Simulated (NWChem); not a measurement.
**Correlation energy of pyrazole (C₃H₄N₂)**

```
C
N 1 1.3529
H 2 1.0118 1 127.16
N 2 1.3280 3 119.26 1 180.00
C 4 1.3255 2 104.60 3 180.00
C 1 1.3811 2 105.98 3 180.00
H 6 1.0871 1 127.42 2 180.00
H 1 1.0880 2 122.03 3 0.00
H 5 1.0897 4 119.83 2 180.00
```
Charge 0, spin multiplicity 1.

Program: NWChem. Structure: optimised with PBE0/def2-SVP, a minimum by its harmonic frequencies.

Basis set: STO-3G. Each correlation energy counts from its own Hartree-Fock reference.

```json
[
 {"method": "CCSD", "correlation energy (mHa)": "-337.7", "difference from CCSD(T)": "+7.8"},
 {"method": "CCSD+T(CCSD)", "correlation energy (mHa)": "-345.9", "difference from CCSD(T)": "-0.3"},
 {"method": "CR-CCSD(T)", "correlation energy (mHa)": "-343.6", "difference from CCSD(T)": "+1.9"},
 {"method": "CCSD(T)", "correlation energy (mHa)": "-345.6", "difference from CCSD(T)": "0.0"},
 {"method": "CR-CCSD[T]", "correlation energy (mHa)": "-343.9", "difference from CCSD(T)": "+1.7"},
 {"method": "MP2", "correlation energy (mHa)": "-288.2", "difference from CCSD(T)": "+57.4"},
 {"method": "SCS-MP2", "correlation energy (mHa)": "-294.0", "difference from CCSD(T)": "+51.5"},
 {"method": "CCSDT", "correlation energy (mHa)": "-346.5", "difference from CCSD(T)": "-1.0"}
]
```

The values span 58.3 mHa, from CCSDT (lowest) to MP2 (highest). 

The correlated methods keep 5 core orbitals frozen. Coupled-cluster values serve here as a point of comparison, not as the truth.
